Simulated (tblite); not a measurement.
# C7H13ClGe: the cost of one run

The runs use tblite 0.8.0 and PySCF 2.14.0, with density-fitted response routines of our own; the level of theory stands in each step. All values are computed, except where a source is named. Atoms are numbered from 0 throughout.

## 1. Starting geometry

22 atoms, charge 0, multiplicity 1; geometry from: force field or distance geometry start.

Bonds of the start (Å): C0–C1 1.55, C1–C2 1.55, C2–C3 1.54, C3–Ge4 1.93, Ge4–C5 1.92, C5–C6 1.35, C6–Cl7 1.77, C5–C8 1.53, C8–C1 1.54, C0–H9 1.10, C0–H10 1.11, C0–H11 1.11, C1–H12 1.10, C2–H13 1.11, C2–H14 1.12, C3–H15 1.13, C3–H16 1.10, Ge4–H17 1.56, Ge4–H18 1.55, C6–H19 1.08, C8–H20 1.11, C8–H21 1.11.

## 2. Optimising the geometry with GFN2-xTB

What the job is given:

```
{"job": {"kind": "relax", "xc": "GFN2-xTB", "basis": "xTB"}, "charge": 0, "multiplicity": 1}
C      2.532900    -0.598000     0.034600
C      1.016700    -0.424900    -0.241100
C      0.224300    -1.417800     0.653300
C     -1.159400    -1.713900     0.045400
Ge    -2.153100    -0.079600    -0.210100
C     -0.859100     1.345400    -0.224500
C     -1.303500     2.609400    -0.343100
Cl    -0.239300     4.018200    -0.266700
C      0.619800     1.042300     0.008000
H      2.842400    -1.631300    -0.203300
H      3.106300     0.099700    -0.604100
H      2.753700    -0.390700     1.103900
H      0.848200    -0.672300    -1.294700
H      0.761900    -2.381800     0.735200
H      0.096100    -0.998100     1.680500
H     -1.732200    -2.381900     0.751100
H     -1.040300    -2.233900    -0.919600
H     -2.912000    -0.131200    -1.567800
H     -3.140400     0.140400     0.962800
H     -2.360800     2.792500    -0.464000
H      1.212500     1.678800    -0.683700
H      0.874800     1.348000     1.046900
```

On the command line:

```
> OMP_NUM_THREADS=1 python probes_run.py task.json out
```

This one command runs all jobs of the session in turn.

Q: Estimate the wall time and peak memory of this first job on 1 thread of Arm Neoverse V1, shared host.

About 1.5 s, with a peak of 0.18 GiB.
